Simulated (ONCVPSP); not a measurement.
# Pseudopotential generation for Cr: ONCV, PBEsol

Do these settings give a usable potential? It is generated, then checked for transferability, scattering, ghosts and hardness.

Program: ONCVPSP 4.0.1.1 (patched build). Reference atom: PBEsol, scalar-relativistic, spherical and spin-unpolarised. All values are calculated.

## 1. The atom and the settings

Typed settings, in words:

| Property | Result |
| --- | --- |
| element | chromium (Cr, Z = 24) |
| type | optimised norm-conserving Vanderbilt (ONCV) |
| frozen core | [Ne] |
| valence charge | 14 |
| reference configuration | 3s2 3p6 3d5 (charge +1) |
| partial waves | 3s: rc 0.85 bohr, ncon 3, nbas 8, qcut 7.6 1/bohr, 2 projectors, debl 2 Ha; 3p: rc 1.50 bohr, ncon 5, nbas 8, qcut 9.8 1/bohr, 2 projectors, debl 0.9 Ha; 3d: rc 2.05 bohr, ncon 4, nbas 9, qcut 8.7 1/bohr, 2 projectors, debl 2.8 Ha |
| local potential | polynomial inside 0.75 bohr (lpopt 4, dvloc0 4 Ha) |
| core correction | Teter function, fcfact 6, rcfact 1.7 |

An earlier all-electron run gives the scale for the radii.

All-electron outer shells of the reference configuration (PBEsol, scalar-relativistic, ld1.x):

```tsv
shell	level (eV)	outermost node (bohr)	outermost maximum (bohr)
3s	-80.72	0.36	0.78
3p	-52.33	0.33	0.80
3d	-9.84	–	0.84
4s	-9.84	1.12	2.58
4p	-5.86	1.24	3.27
```

## 2. Generation

Cr.dat

```
# ATOM AND REFERENCE CONFIGURATION
# atsym  z   nc   nv     iexc    psfile
  Cr 24.00    3    3  -116133      upf
#
#   n    l    f
    1    0    2.00
    2    0    2.00
    2    1    6.00
    3    0    2.00
    3    1    6.00
    3    2    5.00
#
# PSEUDOPOTENTIAL AND OPTIMIZATION
# lmax
    2
#
#   l,   rc,      ep,       ncon, nbas, qcut
    0    0.85    0.00    3    8    7.60
    1    1.50    0.00    5    8    9.80
    2    2.05    0.00    4    9    8.70
#
# LOCAL POTENTIAL
# lloc, lpopt,  rc(5),   dvloc0
    4    4    0.75    4.00
#
# VANDERBILT-KLEINMAN-BYLANDER PROJECTORs
# l, nproj, debl
    0    2    2.00
    1    2    0.90
    2    2    2.80
#
# MODEL CORE CHARGE
# icmod, fcfact, rcfact
    3    6.00    1.70
#
# LOG DERIVATIVE ANALYSIS
# epsh1, epsh2, depsh
   -4.00    5.00    0.02
#
# OUTPUT GRID
# rlmax, drl
    6.00    0.01
#
# TEST CONFIGURATIONS
# ncnf
    4
# nvcnf
#   n    l    f
    4
    3    0    2.00
    3    1    6.00
    3    2    5.00
    4    0    1.00
#
    3
    3    0    2.00
    3    1    6.00
    3    2    4.00
#
    3
    3    0    2.00
    3    1    6.00
    3    2    3.00
#
    4
    3    0    2.00
    3    1    6.00
    3    2    5.00
    4    0    0.50
#
```

Started as:

```sh
$ oncvpsp.x < Cr.dat > Cr.out
```

What the program wrote to Cr.out (without the consistency checks and plot data):

```text
ONCVPSP  (Optimized Norm-Conservinng Vanderbilt PSeudopotential)
scalar-relativistic version 4.0.1.1, modified

#   n    l    f        energy (Ha)
    1    0    2.00    -2.1613529E+02
    2    0    2.00    -2.4734248E+01
    2    1    6.00    -2.0837863E+01
    3    0    2.00    -2.9663652E+00
    3    1    6.00    -1.9229769E+00
    3    2    5.00    -3.6175879E-01

Reference configufation results
  iterations    30
  all-electron total energy (Ha)   -1.04920031D+03

Begin loop to  construct optimized pseudo wave functions
and semi-local pseudopoentials for all angular momenta

WARNING wellstate: negative energy specified for n= 4 l=  0
WARNING scattering state with energy  0.25000000
WARNING will be used for the first projector

   Wellstate for l =  0  n =  5
     eigenvalue =   0.2500
     asymptotic potential =   0.7500
     half-point radius =  5.6117

Calculating optimized projector #   1

 for l=   0

    Fraction of norm inside rc  0.478396
    Optimizing pswf for qcut=   7.58 a_B^-1,  ecut=  28.70 Ha
    Residual kinetic energy error=  1.15D-02 Ha

    Energy error per electron        Cutoff
         Ha          eV             Ha
         0.01000     0.27211       30.07
         0.00100     0.02721      229.21
         0.00010     0.00272      367.81

Calculating optimized projector #   2

 for l=   0

    Fraction of norm inside rc  0.021092
    Optimizing pswf for qcut=   7.58 a_B^-1,  ecut=  28.70 Ha
    Residual kinetic energy error=  1.23D-03 Ha

    Energy error per electron        Cutoff
         Ha          eV             Ha
         0.01000     0.27211       17.99
         0.00100     0.02721       30.01
         0.00010     0.00272      106.74
         0.00001     0.00027      369.21

WARNING wellstate: negative energy specified for n= 4 l=  1
WARNING scattering state with energy  0.25000000
WARNING will be used for the first projector

   Wellstate for l =  1  n =  5
     eigenvalue =   0.2500
     asymptotic potential =   0.7500
     half-point radius =  6.7669

Calculating optimized projector #   1

 for l=   1

    Fraction of norm inside rc  0.900883
    Optimizing pswf for qcut=   9.81 a_B^-1,  ecut=  48.11 Ha
    Residual kinetic energy error=  2.04D-07 Ha

    Energy error per electron        Cutoff
         Ha          eV             Ha
         0.01000     0.27211       20.39
         0.00100     0.02721       26.43
         0.00010     0.00272       31.65
         0.00001     0.00027       35.89

Calculating optimized projector #   2

 for l=   1

    Fraction of norm inside rc  0.030810
    Optimizing pswf for qcut=   9.81 a_B^-1,  ecut=  48.11 Ha
    Residual kinetic energy error=  3.43D-08 Ha

    Energy error per electron        Cutoff
         Ha          eV             Ha
         0.01000     0.27211       13.69
         0.00100     0.02721       20.60
         0.00010     0.00272       26.59
         0.00001     0.00027       31.68

   Wellstate for l =  2  n =  6
     eigenvalue =   2.4382
     asymptotic potential =   2.9382
     half-point radius =  4.2514

Calculating optimized projector #   1

 for l=   2

    Fraction of norm inside rc  0.816667
    Optimizing pswf for qcut=   8.70 a_B^-1,  ecut=  37.83 Ha
    Residual kinetic energy error=  6.92D-08 Ha

    Energy error per electron        Cutoff
         Ha          eV             Ha
         0.01000     0.27211       21.57
         0.00100     0.02721       25.98
         0.00010     0.00272       29.72
         0.00001     0.00027       32.58

Calculating optimized projector #   2

 for l=   2

    Fraction of norm inside rc  0.155176
    Optimizing pswf for qcut=   8.70 a_B^-1,  ecut=  37.83 Ha
    Residual kinetic energy error=  2.31D-06 Ha

    Energy error per electron        Cutoff
         Ha          eV             Ha
         0.01000     0.27211       24.01
         0.00100     0.02721       29.07
         0.00010     0.00272       32.75
         0.00001     0.00027       35.80

Construct Vanderbilt / Kleinmman-Bylander projectors

B matrix Hermiticity error, ll=   0
   1   2   -2.5259E-04

  Orthonormal projector coefficients  1.7709E+01  5.2727E+00

B matrix Hermiticity error, ll=   1
   1   2   -1.3387E-04

  Orthonormal projector coefficients  3.9382E+00  1.0512E+00

B matrix Hermiticity error, ll=   2
   1   2    1.1337E-04

  Orthonormal projector coefficients -2.8392E+00 -2.0034E+00

Model core correction analysis
  based on d2Exc/dn_idn_j

d2excae - all-electron derivatives

   -4.061216D-02   -3.734303D-02   -2.451221D-02
   -3.734333D-02   -3.546452D-02   -2.448975D-02
   -2.451268D-02   -2.448995D-02   -2.356393D-02

d2excps - pseudofunction derivatives with no core correction

   -4.382462D-02   -4.055812D-02   -2.456139D-02
   -4.055849D-02   -3.831652D-02   -2.476712D-02
   -2.456173D-02   -2.476723D-02   -2.505798D-02

rms 2nd derivative error    2.147834E-03

rmatch, rhocmatch    0.4795   23.1003

Teter function model core charge with specified parameters

d2excps - pseudofunction derivatives with core correction

   -3.478650D-02   -3.250894D-02   -2.236677D-02
   -3.250909D-02   -3.094958D-02   -2.272806D-02
   -2.236686D-02   -2.272798D-02   -2.452164D-02

rms 2nd derivative error    3.611618E-03

Pseudoatom total energy  -84.981653

Diagnostic tests using Vanderbilt-Kleinman-Bylander pseudopotentials
  1 or more projectors used as specified by nproj input data

   l    rcore       rmatch      e in        delta e   norm test  slope test

   0   0.8514802   0.8773330  -2.9663652   0.0003716   1.0001645   1.0008164
   0   0.8514802   0.8773330   0.2500000   0.0008786   1.0004716   1.0004716

   1   1.5030821   1.5487190  -1.9229769   0.0000006   1.0001172   1.0001256
   1   1.5030821   1.5487190   0.2500000   0.0000243   1.0002274   1.0002274

   2   2.0515292   2.1138181  -0.3617588  -0.0000007   1.0000477   1.0000526
   2   2.0515292   2.1138181   2.4382412   0.0000187   1.0000793   1.0000793

 Testing for bound ghosts
   n   l    E NL Schr. Eq   E Basis Diag.   E Cutoff

   1   0       -2.965994       -2.959601    360.14

   2   1       -1.922976       -1.922953    134.42

   3   2       -0.361759       -0.360994    105.36

 Testing for highly-localized positive-energy ghosts
       l    <radius>/rc     E Basis Diag.   E Cutoff

Test configuration 0

   n   l     f        eae           eps        diff
   1   0  2.0000 -216.13529361
   2   0  2.0000  -24.73424801
   2   1  6.0000  -20.83786298
   3   0  2.0000   -2.96636522   -2.96599359    3.72D-04
   3   1  6.0000   -1.92297685   -1.92297621    6.45D-07
   3   2  5.0000   -0.36175879   -0.36175945   -6.56D-07

    Total energies and differences
      AE_ref= -1.04920031D+03  AE_tst= -1.04920031D+03  dif=  0.00D+00
      PS_ref= -8.49816527D+01  PS_tst= -8.49816527D+01  dif= -2.88D-12
      PSP excitation error=  2.88D-12

Test configuration 1

   n   l     f        eae           eps        diff
   1   0  2.0000 -215.87840031
   2   0  2.0000  -24.48745793
   2   1  6.0000  -20.59018604
   3   0  2.0000   -2.71104803   -2.71056740    4.81D-04
   3   1  6.0000   -1.66611275   -1.66632286   -2.10D-04
   3   2  5.0000   -0.10763331   -0.10716619    4.67D-04
   4   0  1.0000   -0.14758633   -0.14806389   -4.78D-04

    Total energies and differences
      AE_ref= -1.04920031D+03  AE_tst= -1.04945291D+03  dif= -2.53D-01
      PS_ref= -8.49816527D+01  PS_tst= -8.52345320D+01  dif= -2.53D-01
      PSP excitation error=  2.76D-04

Test configuration 2

   n   l     f        eae           eps        diff
   1   0  2.0000 -216.65984857
   2   0  2.0000  -25.27416270
   2   1  6.0000  -21.37622588
   3   0  2.0000   -3.48680026   -3.48318065    3.62D-03
   3   1  6.0000   -2.43692961   -2.43433755    2.59D-03
   3   2  4.0000   -0.83838043   -0.83413169    4.25D-03

    Total energies and differences
      AE_ref= -1.04920031D+03  AE_tst= -1.04861178D+03  dif=  5.89D-01
      PS_ref= -8.49816527D+01  PS_tst= -8.43945279D+01  dif=  5.87D-01
      PSP excitation error=  1.41D-03

Test configuration 3

   n   l     f        eae           eps        diff
   1   0  2.0000 -217.33256192
   2   0  2.0000  -25.97305106
   2   1  6.0000  -22.07282531
   3   0  2.0000   -4.13254810   -4.11641288    1.61D-02
   3   1  6.0000   -3.07221374   -3.05847845    1.37D-02
   3   2  3.0000   -1.43607880   -1.41441835    2.17D-02

    Total energies and differences
      AE_ref= -1.04920031D+03  AE_tst= -1.04748338D+03  dif=  1.72D+00
      PS_ref= -8.49816527D+01  PS_tst= -8.32776461D+01  dif=  1.70D+00
      PSP excitation error=  1.29D-02

Test configuration 4

   n   l     f        eae           eps        diff
   1   0  2.0000 -215.99960512
   2   0  2.0000  -24.60409875
   2   1  6.0000  -20.70723115
   3   0  2.0000   -2.83167045   -2.83119725    4.73D-04
   3   1  6.0000   -1.78751801   -1.78759187   -7.39D-05
   3   2  5.0000   -0.22839497   -0.22811261    2.82D-04
   4   0  0.5000   -0.25163577   -0.25191903   -2.83D-04

    Total energies and differences
      AE_ref= -1.04920031D+03  AE_tst= -1.04935342D+03  dif= -1.53D-01
      PS_ref= -8.49816527D+01  PS_tst= -8.51348423D+01  dif= -1.53D-01
      PSP excitation error=  8.49D-05
```

It took 5.9 s on 1 thread of Neoverse-N1, shared host.

The projector energies used in the s channel were -2.966, 0.250 Ha; the program set a typed value aside. The projector energies used in the p channel were -1.923, 0.250 Ha; the program set a typed value aside.

Partial waves on a coarse radial grid (AE all-electron, PS pseudo):

```
r (bohr)   3d AE   3d PS
   0.103  0.0493  0.0050
   0.205  0.2051  0.0373
   0.308  0.3932  0.1158
   0.410  0.5563  0.2417
   0.513  0.6790  0.4044
   0.615  0.7584  0.5765
   0.718  0.8017  0.7336
   0.820  0.8167  0.8498
   0.923  0.8120  0.9153
   1.025  0.7943  0.9285
   1.128  0.7682  0.9001
   1.230  0.7374  0.8457
   1.332  0.7041  0.7805
   1.435  0.6693  0.7156
   1.538  0.6345  0.6582
   1.640  0.6006  0.6106
   1.743  0.5673  0.5704
   1.845  0.5355  0.5361
   1.948  0.5048  0.5048
   2.050  0.4758  0.4757
   2.153  0.4478  0.4478
   2.255  0.4216  0.4216
   2.358  0.3964  0.3964
   2.460  0.3728  0.3728
   2.562  0.3505  0.3505
   2.665  0.3291  0.3291
```

Densities times 4π (e/bohr³); a dash where the program caps the true core:

```
r (bohr)  pseudo valence  true core  model core
   0.103           3.785          –       131.8
   0.308           14.02          –       87.69
   0.513           23.28      14.55       37.54
   0.718           23.01     0.7925       9.437
   0.923           15.45    0.04171       1.103
   1.128           8.127   0.002216     0.02228
   1.332           3.838   0.000122    0.002786
   1.538           1.788  6.689e-06   0.0003711
   1.743           0.891      4e-07   0.0001172
   1.948          0.4806          0   2.374e-05
   2.153          0.2755          0   1.167e-05
   2.358          0.1656          0   2.854e-06
   2.562          0.1036          0           0
```

## 3. The configuration tests of the same run

Energies count from the reference configuration 3s2 3p6 3d5; the error is all-electron less pseudo.

| valence configuration | charge | ΔE all-electron (eV) | error AE − PS (meV) |
| --- | --- | --- | --- |
| 3s2 3p6 3d5 4s1 | 0 | -6.874 | +7.5 |
| 3s2 3p6 3d4 | +2 | 16.015 | +38 |
| 3s2 3p6 3d3 | +3 | 46.719 | +351 |
| 3s2 3p6 3d5 4s0.5 | +0.5 | -4.166 | +2.3 |

## 4. Scattering by logarithmic derivatives

Taken from the files of the generation run. The phase is arctan(r·R′/R) of the radial function R, unwrapped, with energies in Ha. A pole is an energy at which the radial function vanishes at the test radius. The pseudo phase is shifted by a multiple of π to meet the all-electron one at the reference energy. Levels narrower than the energy grid can be missing from the poles. The last column is the largest difference on the grid between −0.5 and +0.5 Ha.

```tsv
channel	radius (bohr)	reference (Ha)	poles AE	poles PS	window around the reference with phases within 0.05 rad (Ha)	largest difference near zero (rad)
s	0.86	-2.97	none	none	the whole range	0.000
p	1.52	-1.92	-1.32	-1.32	the whole range	0.000
d	2.08	-0.36	-0.09, 3.61	-0.09, 3.62	the whole range	0.001
```

Phases (rad) along the scan:

```
E (Ha)    d AE    d PS    p AE    p PS
 -3.98   1.360   1.360   1.117   1.117
 -3.50   1.342   1.342   0.997   0.997
 -3.02   1.318   1.318   0.722   0.722
 -2.54   1.286   1.286  -0.127  -0.127
 -2.06   1.239   1.239  -1.130  -1.130
 -1.58   1.158   1.158  -1.475  -1.475
 -1.10   0.971   0.971  -1.631  -1.631
 -0.62  -0.015  -0.015  -1.735  -1.735
 -0.14  -1.522  -1.522  -1.829  -1.829
  0.34  -1.892  -1.892  -1.935  -1.935
  0.82  -2.411  -2.408  -2.083  -2.083
  1.30  -3.656  -3.653  -2.325  -2.325
  1.78  -4.287  -4.287  -2.769  -2.769
  2.26  -4.496  -4.496  -3.420  -3.421
  2.74  -4.600  -4.600  -3.927  -3.928
  3.22  -4.668  -4.667  -4.202  -4.202
  3.70  -4.722  -4.721  -4.355  -4.355
  4.18  -4.775  -4.771  -4.450  -4.451
  4.66  -4.837  -4.829  -4.516  -4.516
```

## 5. Plane-wave cutoff and ghosts

From the same output: the cutoffs (Ha) at which the residual kinetic energy of the hardest occupied pseudo-wave falls to 1 and 0.1 mHa per electron are 229 Ha and 368 Ha.

The program's own ghost test: no bound ghost flagged; no localised positive-energy state flagged.

Cutoff (Ha) at which the first wave of each channel reaches a given error (Ha per electron):

```
  error      s     p     d
1.0e-02   30.1  20.4  21.6
3.2e-03   84.5  23.5  23.9
1.0e-03  229.2  26.4  26.0
3.2e-04  270.6  29.1  28.2
1.0e-04  367.8  31.6  29.7
```

## 6. Summary of results

```
                                                quantity                                     value
  cutoffs for 1 and 0.1 mHa per electron, occupied waves                         229 Ha and 368 Ha
                                            bound ghosts                                none found
                                          GHOST(+) flags                        none at low energy
                       largest miss of a reference level                               10 meV (3s)
                            largest test error (AE − PS)                 +351 meV, for 3s2 3p6 3d3
largest phase difference near zero energy, channels read                                 0.001 rad
 rms error of d²Exc/dn², without and with the model core                         2.15 and 3.61 mHa
                 projector energies reset by the program  s: -2.966, 0.250 Ha; p: -1.923, 0.250 Ha
```

What this shows: The worst unpolarised test, 3s2 3p6 3d3, is off by 351 meV on 46.7 eV; by total energies transferability rates as poor. That test lies far up in energy; among those under 40 eV, nearer to bonding, the largest error is 38 meV. The potential is very hard: the looser tolerance needs 229 Ha. At the looser tolerance the 3s wave is the slowest; 3p needs 26 Ha. It is free of bound ghosts as far as tested. Near zero energy the phases of the channels with partial waves agree within 0.001 rad. These are tests on the free atom; a crystal test is still owed.
